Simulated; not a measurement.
# AlGa2Sb3: one candidate of a structure search, part 2 of 2

Where does this trial cell of AlGa2Sb3 go when cell and atoms are let free?

DFT PBE, scalar-relativistic, plane waves, PAW. The steps go on from the part before.

## 4. Relaxation on the finer mesh

The end of the coarse run is made exact in the group found at a tolerance of 0.06 Å and reduced to its primitive cell.

The input, input.yaml:

```yaml
crystal:
  lattice:
    - [-2.1965748636, 2.1965748636, 9.2790225775]
    - [2.1965748636, -2.1965748636, 9.2790225775]
    - [2.1965748636, 2.1965748636, -9.2790225775]
  atoms:
    - { symbol: Al, position: [0.75, 0.25, 0.5] }
    - { symbol: Ga, position: [0.4169110779, 0.9169110779, 0.5] }
    - { symbol: Ga, position: [0.0830889221, 0.5830889221, 0.5] }
    - { symbol: Sb, position: [0.0, 0.0, 0.0] }
    - { symbol: Sb, position: [0.6665445704, 0.6665445704, 0.0] }
    - { symbol: Sb, position: [0.3334554296, 0.3334554296, 0.0] }
basis:
  ecutwfc: 420
kpoints:
  mp_grid: { grid: [12, 12, 12] }
hamiltonian:
  xc: pbe
scf:
  occupations: { method: gaussian, width: 0.01 }
output:
  forces: true
  stress: true
  eigenvalues: true
  write_density: true
  write_potential: true
  elf: true
  volumetric_format: npy
relax:
  adjacent_minimum: "off"
  f_tol: 0.01
  max_steps: 80
  cell: { stress_tol: 0.05 }
```

Launch:

```console
$ dft run input.yaml --threads 1 --pin off --max-ram 2560MiB --backend cpu --events-out ev --progress --plain --runs-dir out
```

Output:

```text
Warning: RAYON_NUM_THREADS=1 ignored (pool sized by the plan → 1); use --threads N
basis.fft_grid_basis auto: the FFT boxes are laid along the combinations [[1, -1, 0], [0, 1, 0], [1, 0, 1]] of the cell's own vectors, 6.213, 9.785 and 4.393 Å long. The dense box has 45×72×30 points. Along the cell's own vectors, as sized, it would have 72×72×72, 3.84 times as many. Of the 8 symmetry operations that the crystal satisfies within crystal.symmetry.tolerance (time reversal apart; of a slab, those that keep its plane) the dense box along the cell's own vectors carries 8, and the one as laid loses 7 of those. basis.fft_grid_basis: typed keeps the cell's own vectors: state it where this run's energies or levels are differenced outside the engine with another run's, or held beside a run that keeps those vectors. Those combinations have planes normal to reciprocal vector 3, as the cell's own vectors have. Each planar average written beside output.write_density, output.write_potential has a row for each plane of the box: 30. The volumetric files lie along those combinations, not along the cell's own vectors: a cube or XSF file states them, and fields.json those of NumPy files.
[... 10 set-up lines as earlier in the session ...]
Crystal: 6 atoms, lattice volume = 179.083 Å³
Basis set: ecut = 420 eV, 3543 PW (Γ), FFT grids on a1−a2, a2, a1+a3, exchange–correlation on 90×144×60 points (8 copies of the dense FFT grid, shifted against one another)
Bands: 45, of which v1, the nominal top of the filled ones, is band 37 counted from 1 (36 counted from 0)
[... 1 set-up line as earlier in the session ...]
Space group: I-4m2 (ITA 119), of the structure as read, at distance tolerance 5.6e-5 Å
k-points: 163 of 1728 (time reversal used)
[... 10 set-up lines as earlier in the session ...]
SCF iter   1: F=—  HF=-27558.007931 eV  |F-HF|=—  |Δ(HF+E_count)|=         —  Δρ=1.46e-3  dr2=7.96e-3  ethr=1.77e-3  ⟨swp⟩=7.4  Hψ=29809  notcnv=0
preconditioner: auto → Resta (q_TF=auto, 2.355 Å⁻¹)  ε∞=3.2  [insulator: Δε(μ)=0.202 eV  Ē_g=12.400 eV  σ=0.010 eV  W_gap=1.00  n_scr=42 (ndim 8)  ℏωp=18.4 eV  f_vac=0.071  D(μ)=0.00/eV (n_scr^D=0)  ε∞_Penn≈3.2]
SCF iter   2: F=—  HF=-27558.003067 eV  |F-HF|=—  |Δ(HF+E_count)|=   4.86e-3  Δρ=8.67e-4  dr2=2.80e-3  ethr=1.08e-5  ⟨swp⟩=2.7  Hψ=13502  notcnv=0  defer=402
SCF iter   3: F=—  HF=-27558.003477 eV  |F-HF|=—  |Δ(HF+E_count)|=   4.10e-4  Δρ=6.93e-4  dr2=5.21e-4  ethr=3.79e-6  ⟨swp⟩=2.0  Hψ=11421  notcnv=0  defer=402
SCF iter   4: F=—  HF=-27558.003031 eV  |F-HF|=—  |Δ(HF+E_count)|=   4.47e-4  Δρ=1.93e-4  dr2=9.14e-5  ethr=7.04e-7  ⟨swp⟩=2.0  Hψ=11411  notcnv=0  defer=402
SCF iter   5: F=—  HF=-27558.003064 eV  |F-HF|=—  |Δ(HF+E_count)|=   3.36e-5  Δρ=7.18e-5  dr2=1.72e-5  ethr=1.23e-7  ⟨swp⟩=2.1  Hψ=12178  notcnv=0  defer=402
SCF iter   6: F=—  HF=-27558.003087 eV  |F-HF|=—  |Δ(HF+E_count)|=   2.30e-5  Δρ=2.82e-5  dr2=1.31e-6  ethr=2.32e-8  ⟨swp⟩=2.0  Hψ=10519  notcnv=0  defer=402
SCF iter   7: F=—  HF=-27558.003090 eV  |F-HF|=—  |Δ(HF+E_count)|=   2.59e-6  Δρ=7.72e-6  dr2=1.56e-7  ethr=1.77e-9  ⟨swp⟩=2.0  Hψ=12964  notcnv=0  defer=402
SCF iter   8: F=-27558.003090 eV  HF=-27558.003090 eV  |F-HF|=2.28e-9  |Δ(HF+E_count)|=   1.58e-7  Δρ=2.35e-6  dr2=2.61e-8  ethr=1.35e-10  ⟨swp⟩=14.4  Hψ=53529  notcnv=0
SCF 1 converged in 8 iterations: F = -27558.003090 eV  dr2 = 2.61e-8
relax step   1: F+E_penalty+E_count = -27558.00308981 eV  Δ(F+E_penalty+E_count) = +0.000e0 eV  max|allowed force component| = 1.685e-3 eV/Å  Δτ_max = 0.0000 Å  P = +0.315 GPa  Ω = 179.083 Å³  (8 SCF iters, dr2 threshold 1.00e-7 eV, accepted)
Crystal: 6 atoms, lattice volume = 180.988 Å³
Basis set: ecut = 420 eV, 3591 PW (Γ), FFT grids on a1−a2, a2, a1+a3, exchange–correlation on 90×144×60 points (8 copies of the dense FFT grid, shifted against one another)
[... 2 set-up lines as earlier in the session ...]
iter 1 solved again at ethr=5.78e-7 eV; its pass at ethr=3.10e-3 eV (dr2=4.28e-4 eV) is discarded
SCF iter   1: F=—  HF=-27558.003707 eV  |F-HF|=—  |Δ(HF+E_count)|=         —  Δρ=3.59e-4  dr2=2.88e-4  ethr=5.78e-7  ⟨swp⟩=3.1  Hψ=39499  notcnv=0
preconditioner: auto → Resta (q_TF=auto, 2.350 Å⁻¹)  ε∞=3.2  [insulator: Δε(μ)=0.139 eV  Ē_g=12.355 eV  σ=0.010 eV  W_gap=1.00  n_scr=42 (ndim 8)  ℏωp=18.3 eV  f_vac=0.065  D(μ)=0.00/eV (n_scr^D=0)  ε∞_Penn≈3.2]
SCF iter   2: F=—  HF=-27558.003690 eV  |F-HF|=—  |Δ(HF+E_count)|=   1.68e-5  Δρ=2.17e-4  dr2=1.10e-4  ethr=3.89e-7  ⟨swp⟩=1.0  Hψ=7337  notcnv=0
SCF iter   3: F=—  HF=-27558.003706 eV  |F-HF|=—  |Δ(HF+E_count)|=   1.55e-5  Δρ=4.45e-5  dr2=1.15e-5  ethr=1.49e-7  ⟨swp⟩=2.0  Hψ=8711  notcnv=0
SCF iter   4: F=—  HF=-27558.003708 eV  |F-HF|=—  |Δ(HF+E_count)|=   2.04e-6  Δρ=2.00e-5  dr2=8.59e-7  ethr=1.56e-8  ⟨swp⟩=2.0  Hψ=10920  notcnv=0
SCF iter   5: F=-27558.003709 eV  HF=-27558.003710 eV  |F-HF|=1.03e-7  |Δ(HF+E_count)|=   1.60e-6  Δρ=1.05e-5  dr2=2.34e-7  ethr=5.94e-10  ⟨swp⟩=11.2  Hψ=59436  notcnv=0
SCF 2 converged in 5 iterations: F = -27558.003709 eV  dr2 = 2.34e-7
  Residual-converged pass: ⟨swp⟩=1.1  Hψ=8004  notcnv=0  max |occ|·‖R‖ = 7.1e-9 eV (tolerance 1.0e-8 eV)  dr2=2.34e-7  dr2_onsite=2.46e-7  max |Δocc| = 0.0e0
relax step   2: F+E_penalty+E_count = -27558.00370948 eV  Δ(F+E_penalty+E_count) = -6.197e-4 eV  max|allowed force component| = 7.788e-4 eV/Å  Δτ_max = 0.0006 Å  P = -0.177 GPa  Ω = 180.988 Å³  energy of the carried Pulay correction = -3.860e-4 eV  (5 SCF iters, dr2 threshold 4.39e-7 eV, accepted)
Crystal: 6 atoms, lattice volume = 180.296 Å³
Basis set: ecut = 420 eV, 3559 PW (Γ), FFT grids on a1−a2, a2, a1+a3, exchange–correlation on 90×144×60 points (8 copies of the dense FFT grid, shifted against one another)
iter 1 solved again at ethr=1.17e-7 eV; its pass at ethr=3.10e-3 eV (dr2=8.68e-5 eV) is discarded
SCF iter   1: F=—  HF=-27558.004255 eV  |F-HF|=—  |Δ(HF+E_count)|=         —  Δρ=1.23e-4  dr2=3.40e-5  ethr=1.17e-7  ⟨swp⟩=3.0  Hψ=36005  notcnv=0
preconditioner: auto → Resta (q_TF=auto, 2.352 Å⁻¹)  ε∞=3.2  [insulator: Δε(μ)=0.162 eV  Ē_g=12.371 eV  σ=0.010 eV  W_gap=1.00  n_scr=42 (ndim 8)  ℏωp=18.3 eV  f_vac=0.061  D(μ)=0.00/eV (n_scr^D=0)  ε∞_Penn≈3.2]
SCF iter   2: F=—  HF=-27558.004244 eV  |F-HF|=—  |Δ(HF+E_count)|=   1.07e-5  Δρ=7.33e-5  dr2=1.26e-5  ethr=4.60e-8  ⟨swp⟩=1.0  Hψ=7347  notcnv=0
SCF iter   3: F=—  HF=-27558.004245 eV  |F-HF|=—  |Δ(HF+E_count)|=   5.23e-7  Δρ=1.79e-5  dr2=1.86e-6  ethr=1.71e-8  ⟨swp⟩=2.0  Hψ=8636  notcnv=0
SCF iter   4: F=—  HF=-27558.004245 eV  |F-HF|=—  |Δ(HF+E_count)|=   2.41e-8  Δρ=7.34e-6  dr2=1.26e-7  ethr=2.52e-9  ⟨swp⟩=2.0  Hψ=10917  notcnv=0
SCF iter   5: F=-27558.004245 eV  HF=-27558.004245 eV  |F-HF|=1.47e-8  |Δ(HF+E_count)|=   1.48e-7  Δρ=4.13e-6  dr2=3.12e-8  ethr=1.34e-10  ⟨swp⟩=9.2  Hψ=47440  notcnv=0
SCF 3 converged in 5 iterations: F = -27558.004245 eV  dr2 = 3.12e-8
relax step   3: F+E_penalty+E_count = -27558.00424511 eV  Δ(F+E_penalty+E_count) = -5.356e-4 eV  max|allowed force component| = 7.176e-4 eV/Å  Δτ_max = 0.0001 Å  P = -0.001 GPa  Ω = 180.296 Å³  energy of the carried Pulay correction = -2.460e-4 eV  (5 SCF iters, dr2 threshold 9.93e-8 eV, accepted)
[... 1 set-up line as earlier in the session ...]
iter 1 solved again at ethr=3.51e-7 eV; its pass at ethr=3.10e-3 eV (dr2=2.60e-4 eV) is discarded
SCF iter   1: F=—  HF=-27558.004152 eV  |F-HF|=—  |Δ(HF+E_count)|=         —  Δρ=7.64e-5  dr2=2.62e-7  ethr=3.51e-7  ⟨swp⟩=3.8  Hψ=50219  notcnv=0
eigensolver tolerance schedule: the retry pair's looser diagonalisation over-reported the residual by 991.69 of it (diagonalisation noise at 0.13 of the residual, at the tolerance the schedule requests for it); recorded, not acted on — ethr = c·dr2/N_el stays at c = 1.0e-1
preconditioner: auto → Resta (q_TF=auto, 2.352 Å⁻¹)  ε∞=3.2  [insulator: Δε(μ)=0.163 eV  Ē_g=12.370 eV  σ=0.010 eV  W_gap=1.00  n_scr=42 (ndim 8)  ℏωp=18.3 eV  f_vac=0.061  D(μ)=0.00/eV (n_scr^D=0)  ε∞_Penn≈3.2]
SCF iter   2: F=—  HF=-27558.004406 eV  |F-HF|=—  |Δ(HF+E_count)|=   2.53e-4  Δρ=3.88e-5  dr2=8.88e-8  ethr=3.53e-10  ⟨swp⟩=2.3  Hψ=12762  notcnv=0
SCF iter   3: F=—  HF=-27558.004486 eV  |F-HF|=—  |Δ(HF+E_count)|=   8.02e-5  Δρ=1.12e-5  dr2=8.38e-9  ethr=1.20e-10  ⟨swp⟩=2.0  Hψ=10845  notcnv=0
SCF iter   4: F=—  HF=-27558.004493 eV  |F-HF|=—  |Δ(HF+E_count)|=   7.36e-6  Δρ=6.50e-7  dr2=6.40e-10  ethr=1.13e-11  ⟨swp⟩=2.0  Hψ=10921  notcnv=0
SCF iter   5: F=—  HF=-27558.004493 eV  |F-HF|=—  |Δ(HF+E_count)|=   8.10e-9  Δρ=3.65e-7  dr2=2.01e-10  ethr=1.00e-12  ⟨swp⟩=2.0  Hψ=9271  notcnv=0
SCF iter   6: F=-27558.004493 eV  HF=-27558.004493 eV  |F-HF|=7.64e-11  |Δ(HF+E_count)|=   4.43e-9  Δρ=6.24e-8  dr2=1.49e-11  ethr=1.00e-12  ⟨swp⟩=5.0  Hψ=35614  notcnv=0
SCF 4 converged in 6 iterations: F = -27558.004493 eV  dr2 = 1.49e-11
relax step   4: F+E_penalty+E_count = -27558.00449321 eV  Δ(F+E_penalty+E_count) = -2.481e-4 eV  max|allowed force component| = 7.251e-4 eV/Å  Δτ_max = 0.0000 Å  P = -0.001 GPa  Ω = 180.296 Å³  stress off target by 3.61e-3 GPa  SCF on the basis re-selected at this cell (its energy is not comparable with the rows above)  (6 SCF iters)
basis re-selected at this cell: Δ(F+E_penalty+E_count) = -2.481e-4 eV, ΔP = -0.000 GPa vs the last step (what re-selecting the basis moved, of the pressure what is left beyond the Pulay correction that the steps carried, after the strain that the cell walked since its last selection, with what the two solves' SCF thresholds leave and, on support functions, any second-order correction that the steps lacked; it is no measure of the basis error at this ecutwfc). This SCF's stress stands 3.61e-3 GPa from its target on what of the cell is left free (relax.cell.stress_tol is 5.00e-2 GPa) and its largest allowed force component is 7.25e-4 eV/Å (relax.f_tol is 1.00e-2 eV/Å): within both
SCF converged after 6 iterations
Free energy (F): -27558.004493 eV
Harris-Foulkes:  -27558.004493 eV  (|F-HF|=7.64e-11)
Internal energy: -27558.004493 eV  (E = F + TS)
E sigma→0 (E₀):  -27558.004493 eV
Fermi energy:    6.745390 eV
--- Per-component energies (eV) ---
  E_band       = -768.851340
  E_kinetic    = 872.779238
  E_local      = -10434.349000  (includes V_loc(G=0)·N_el)
  E_nonlocal   = 1948.221271
  E_hartree    = 4795.141511
  E_xc         = -590.691427
  E_vxc        = -430.337938  (∫ρ·V_xc dr)
  E_paw        = -18174.222865  (= ΣΔE_a)
  E_vpaw       = -2315.447545  (= ΣTr[D̂ρ^β])
  E_aug_tail   = -0.000242  (compensation charges beyond the density's cutoff)
  E_ewald      = -5974.882979
  E_smearing   = -0.000000  (= −TS)
  E_closure    = 0.000000  (closes the sum)
  Σ components = -27558.004493   (vs F -27558.004493, Δ=0.00e0)
--- Forces (eV/Å), atoms counted from 1 ---
  atom   1  Al    -0.00000000     0.00000000    -0.00000000
  atom   2  Ga    -0.00000000     0.00000000     0.00030638
  atom   3  Ga    -0.00000000    -0.00000000    -0.00030638
  atom   4  Sb     0.00000000     0.00000000     0.00000000
  atom   5  Sb     0.00000000     0.00000000    -0.00072508
  atom   6  Sb     0.00000000    -0.00000000     0.00072508
  max |Σ_I F_I| component: 4.34e-18 eV/Å
--- Stress (GPa, compression-positive) ---
       -0.000278       0.000000      -0.000000
        0.000000      -0.000278       0.000000
       -0.000000       0.000000      -0.003607
  P = ⅓ Tr σ = -0.0014 GPa (-0.014 kbar)
--- Band table (eV; the first three rows and the last of 163) ---
  k-point 0: bands = ["-21.9199", "-21.9158", "-21.9158", "-21.9029", "-21.9018", "-21.8207", "-21.8207", "-21.8206", "-21.8198", "-21.8001", "-21.8001", "-21.7946", "-21.7935", "-21.7903", "-21.7899", "-8.1861", "-8.1662", "-8.1515", "-8.1515", "-8.1406", "-8.1406", "-8.1219", "-8.1169", "-8.1137", "-8.1123", "-4.2853", "-3.0508", "-2.9011", "1.5343", "2.0423", "4.7080", "4.7080", "4.7687", "4.7687", "6.6514", "6.6639", "6.6639", "6.8265", "7.7020", "8.0342", "8.8332", "8.9133", "9.5566", "9.5566", "9.5605"]
  k-point 1: bands = ["-21.9195", "-21.9159", "-21.9159", "-21.9028", "-21.9019", "-21.8209", "-21.8207", "-21.8202", "-21.8194", "-21.8003", "-21.8000", "-21.7947", "-21.7936", "-21.7901", "-21.7897", "-8.1851", "-8.1652", "-8.1534", "-8.1509", "-8.1414", "-8.1411", "-8.1212", "-8.1167", "-8.1140", "-8.1128", "-4.1978", "-2.9951", "-2.8491", "1.4296", "1.9325", "4.4136", "4.4707", "4.7370", "4.8020", "5.4651", "6.3585", "6.3645", "7.9240", "8.1873", "8.5618", "9.1281", "9.2453", "9.3258", "9.9726", "9.9818"]
  k-point 2: bands = ["-21.9185", "-21.9161", "-21.9161", "-21.9024", "-21.9021", "-21.8213", "-21.8206", "-21.8192", "-21.8186", "-21.8010", "-21.7999", "-21.7948", "-21.7940", "-21.7894", "-21.7891", "-8.1832", "-8.1631", "-8.1581", "-8.1489", "-8.1430", "-8.1420", "-8.1194", "-8.1164", "-8.1148", "-8.1140", "-3.9395", "-2.8387", "-2.7051", "1.1617", "1.6551", "3.8820", "3.9099", "4.1917", "4.8760", "4.9167", "5.7689", "5.7716", "8.4300", "9.1808", "9.2790", "9.7017", "9.8177", "10.0029", "10.7914", "10.8849"]
  k-point 162: bands = ["-21.9199", "-21.9158", "-21.9158", "-21.9029", "-21.9018", "-21.8207", "-21.8207", "-21.8205", "-21.8198", "-21.8000", "-21.8000", "-21.7946", "-21.7935", "-21.7903", "-21.7899", "-8.1859", "-8.1666", "-8.1516", "-8.1516", "-8.1405", "-8.1405", "-8.1221", "-8.1167", "-8.1137", "-8.1123", "-4.0292", "-3.8324", "-2.1450", "0.4644", "3.8935", "4.3601", "4.3601", "4.4243", "5.7097", "5.7097", "5.8294", "5.8294", "7.7561", "7.9393", "8.3261", "8.7147", "9.3462", "9.4625", "10.8059", "10.8059"]
--- Relaxed structure (3 steps of the walk, 3 accepted, 1 SCFs on fresh bases) ---
  F+E_penalty+E_count = -27558.00449321 eV   max|allowed force component| = 7.251e-4 eV/Å   (the final SCF, on the basis selected at the relaxed cell)
  cell:  # Å, volume = 180.2956 Å³
    - [-2.1986955015664464, 2.1986955015664464, 9.323843550175825]
    - [2.1986955015664464, -2.1986955015664464, 9.323843550175825]
    - [2.1986955015664464, 2.1986955015664464, -9.323843550175825]
  atoms:
    - { symbol: Al, position: [0.75, 0.25000000000000006, 0.5] }
    - { symbol: Ga, position: [0.4168924504949843, 0.9168924504949845, 0.5000000000000001] }
    - { symbol: Ga, position: [0.0831075495050157, 0.5831075495050155, 0.5] }
    - { symbol: Sb, position: [-2.4342591120409578e-22, -2.4342591120381107e-22, 3.1760723121479967e-34] }
    - { symbol: Sb, position: [0.6665716946541103, 0.6665716946541103, -4.716479534165387e-34] }
    - { symbol: Sb, position: [0.33342830534588974, 0.33342830534588974, -5.634572928942279e-34] }
```

Wall time 13 min (1 thread of AMD EPYC (Zen 3), shared host); peak memory 1.2 GiB.

The steps of the relaxation:

| step | E - E(step 1) (eV/cell) | largest force component (eV/Å) | pressure (GPa) | volume (Å³) |
| --- | --- | --- | --- | --- |
| 1 | 0.0000 | 0.0017 | 0.31 | 179.08 |
| 2 | -0.0006 | 0.0008 | -0.18 | 180.99 |
| 3 | -0.0012 | 0.0007 | 0.00 | 180.30 |
| 4 | -0.0014 | 0.0007 | 0.00 | 180.30 |

Step 1 is the start. Step 4 repeats the geometry before it on a plane-wave basis chosen anew for that cell, so its energy need not be comparable with the rows above.

Lengths and angles in the start's conventional setting:

|  | before | after | change |
| --- | --- | --- | --- |
| a (Å) | 4.393 | 4.397 | +0.1 % |
| b (Å) | 4.393 | 4.397 | +0.1 % |
| c (Å) | 18.558 | 18.648 | +0.5 % |
| volume (Å³/atom) | 29.85 | 30.05 | +0.7 % |
| shortest distance (Å) | 2.684 | 2.690 | +0.2 % |
| space group (0.01 Å) | I-4m2 | I-4m2 | same |

The run keeps the 8 symmetry operations of the start, so it could not have lowered the symmetry.

The maps below are laid out on this run's own conventional cell (a, b, c = 4.397, 4.397, 18.648 Å).

Density in a lattice plane of the grid's cell (edges 4.40 and 18.65 Å, at 0.000 of the third edge), which holds Al and Ga and Sb.

Values in e/Å³, 12 rows by 6 columns:
```
 0.14  0.07  0.02  0.01  0.02  0.07
 0.01  0.02  0.06  0.09  0.06  0.02
 0.13  0.16  0.17  0.06  0.17  0.16
21.96  1.75  0.20  0.09  0.20  1.75
 0.14  0.08  0.02  0.01  0.02  0.08
 0.01  0.02  0.06  0.09  0.06  0.02
 0.12  0.17  1.09 45.14  1.08  0.16
21.96  1.74  0.19  0.09  0.19  1.74
 0.13  0.08  0.03  0.01  0.03  0.08
 0.01  0.02  0.06  0.09  0.06  0.02
 0.12  0.16  1.08 45.14  1.09  0.17
23.16  1.80  0.20  0.09  0.20  1.80
```
Columns run along the first of these edges and rows up along the second, over one cell in 6 and 12 even steps from the bottom left corner. Atoms in the plane (fractional): Al at (0.50, 0.75), Ga at (0.50, 0.42), Ga at (0.50, 0.08), Sb at (0.00, 0.00), Sb at (0.00, 0.67), Sb at (0.00, 0.33).

ELF in the same plane.

Values, 12 rows by 6 columns:
```
0.46 0.30 0.04 0.01 0.04 0.30
0.01 0.03 0.17 0.29 0.17 0.03
0.50 0.67 0.42 0.37 0.42 0.67
0.00 0.25 0.66 0.29 0.66 0.25
0.48 0.31 0.05 0.01 0.05 0.31
0.01 0.03 0.15 0.26 0.16 0.03
0.48 0.51 0.23 0.34 0.23 0.51
0.00 0.25 0.56 0.25 0.56 0.25
0.50 0.33 0.05 0.01 0.05 0.33
0.01 0.03 0.15 0.25 0.15 0.03
0.46 0.51 0.23 0.33 0.23 0.51
0.00 0.25 0.58 0.26 0.58 0.25
```
Columns run along the first of these edges and rows up along the second, over one cell in 6 and 12 even steps from the bottom left corner. Atoms in the plane (fractional): Al at (0.50, 0.75), Ga at (0.50, 0.42), Ga at (0.50, 0.08), Sb at (0.00, 0.00), Sb at (0.00, 0.67), Sb at (0.00, 0.33).

Both are smooth fields of the valence electrons: close to the nuclei they are not physical.

The highest ELF values outside the cores: 0.92 on the Al–Sb line, 1.1 Å from Al; 0.72 on the Sb–Ga line, 1.3 Å from Sb.

## 5. Variant: mp_grid.grid [15, 15, 15], mp_grid.shift [0.5, 0.5, 0.5]

The input, input.yaml:

```yaml
crystal:
  lattice:
    - [-2.1986955016, 2.1986955016, 9.3238435502]
    - [2.1986955016, -2.1986955016, 9.3238435502]
    - [2.1986955016, 2.1986955016, -9.3238435502]
  atoms:
    - { symbol: Al, position: [0.75, 0.25, 0.5] }
    - { symbol: Ga, position: [0.4168924505, 0.9168924505, 0.5] }
    - { symbol: Ga, position: [0.0831075495, 0.5831075495, 0.5] }
    - { symbol: Sb, position: [0.0, 0.0, 0.0] }
    - { symbol: Sb, position: [0.6665716947, 0.6665716947, 0.0] }
    - { symbol: Sb, position: [0.3334283053, 0.3334283053, 0.0] }
basis:
  ecutwfc: 420
kpoints:
  mp_grid: { grid: [15, 15, 15], shift: [0.5, 0.5, 0.5] }
hamiltonian:
  xc: pbe
scf:
  occupations: { method: gaussian, width: 0.01 }
output:
  forces: true
  eigenvalues: true
  stress: true
```

Launch:

```console
$ dft run input.yaml --threads 1 --pin off --max-ram 2560MiB --backend cpu --events-out ev --progress --plain --runs-dir out
```

Output, cut to the lines that bear on the results:

```text
Warning: RAYON_NUM_THREADS=1 ignored (pool sized by the plan → 1); use --threads N
[...]
[... 5 set-up lines as earlier in the session ...]
[...]
Crystal: 6 atoms, lattice volume = 180.296 Å³
Basis set: ecut = 420 eV, 3559 PW (Γ), FFT grids on a1+a3, a2+a3, a3, exchange–correlation on 60×60×144 points (8 copies of the dense FFT grid, shifted against one another)
Bands: 45, of which v1, the nominal top of the filled ones, is band 37 counted from 1 (36 counted from 0)
[... 2 set-up lines as earlier in the session ...]
k-points: 288 of 3375 (time reversal used)
[...]
SCF iter   8: F=-27558.004933 eV  HF=-27558.004933 eV  |F-HF|=4.57e-9  |Δ(HF+E_count)|=   1.50e-7  Δρ=2.29e-6  dr2=2.45e-8  ethr=1.35e-10  ⟨swp⟩=9.6  Hψ=53299  notcnv=0
[...]
SCF converged after 8 iterations
Free energy (F): -27558.004933 eV
[...]
E sigma→0 (E₀):  -27558.004933 eV
Fermi energy:    6.791738 eV
[...]
--- Forces (eV/Å), atoms counted from 1 ---
  atom   1  Al    -0.00000000    -0.00000000    -0.00000000
  atom   2  Ga    -0.00000000    -0.00000000     0.00027359
  atom   3  Ga    -0.00000000     0.00000000    -0.00027359
  atom   4  Sb     0.00000000    -0.00000000     0.00000000
  atom   5  Sb     0.00000000     0.00000000    -0.00066383
  atom   6  Sb     0.00000000    -0.00000000     0.00066383
[...]
--- Stress (GPa, compression-positive) ---
        0.000505       0.000000      -0.000000
        0.000000       0.000505       0.000000
       -0.000000       0.000000       0.001629
  P = ⅓ Tr σ = 0.0009 GPa (0.009 kbar)
--- Band table (eV; the first three rows and the last of 288) ---
[...]
```

Wall time 4.9 min (1 thread of AMD EPYC (Zen 3), shared host); peak memory 1.6 GiB.

```tsv
run	ending	energy change	pressure (GPa)	gap (eV)	force (eV/Å)	cycles	time
step 4	converged	0	0.0	0.16	0.00	-	13 min
variant	converged	-0.1 meV/atom	0.0	0.27	0.00	8	4.9 min
```

Changing the k-point mesh moves the energy by -0.1 meV/atom, and the gap on the mesh goes from 0.16 to 0.27 eV. Sampling errors of the energy have no fixed sign. A gap read on a mesh depends on which points the mesh holds, and a coarse mesh shifts the density too.

## 6. Summary of results

This closing draws on all 2 parts. Changes of volume or cell count from the first structure of part 1.

```
                              quantity                                                                       value
symmetry at the end (tolerance 0.02 Å)                                                 space group I-4m2 (No. 119)
                     conventional cell  a = 4.397 Å, b = 4.397 Å, c = 18.648 Å, α = 90.00°, β = 90.00°, γ = 90.00°
                                volume                                                               30.05 Å³/atom
              energy over the elements                                                               -0.17 eV/atom
                       gap on the mesh                                                                     0.16 eV
```

The space group I-4m2 (No. 119) is kept, and the volume per atom grows by 26.1 % from the first guess. A negative formation energy is needed for stability but isn't enough; other structures and compounds were not set against it here. No finished test with a distortion of lower symmetry is shown, so the end may be a saddle point. Spin-orbit coupling is left out, which matters for the bands of Sb.
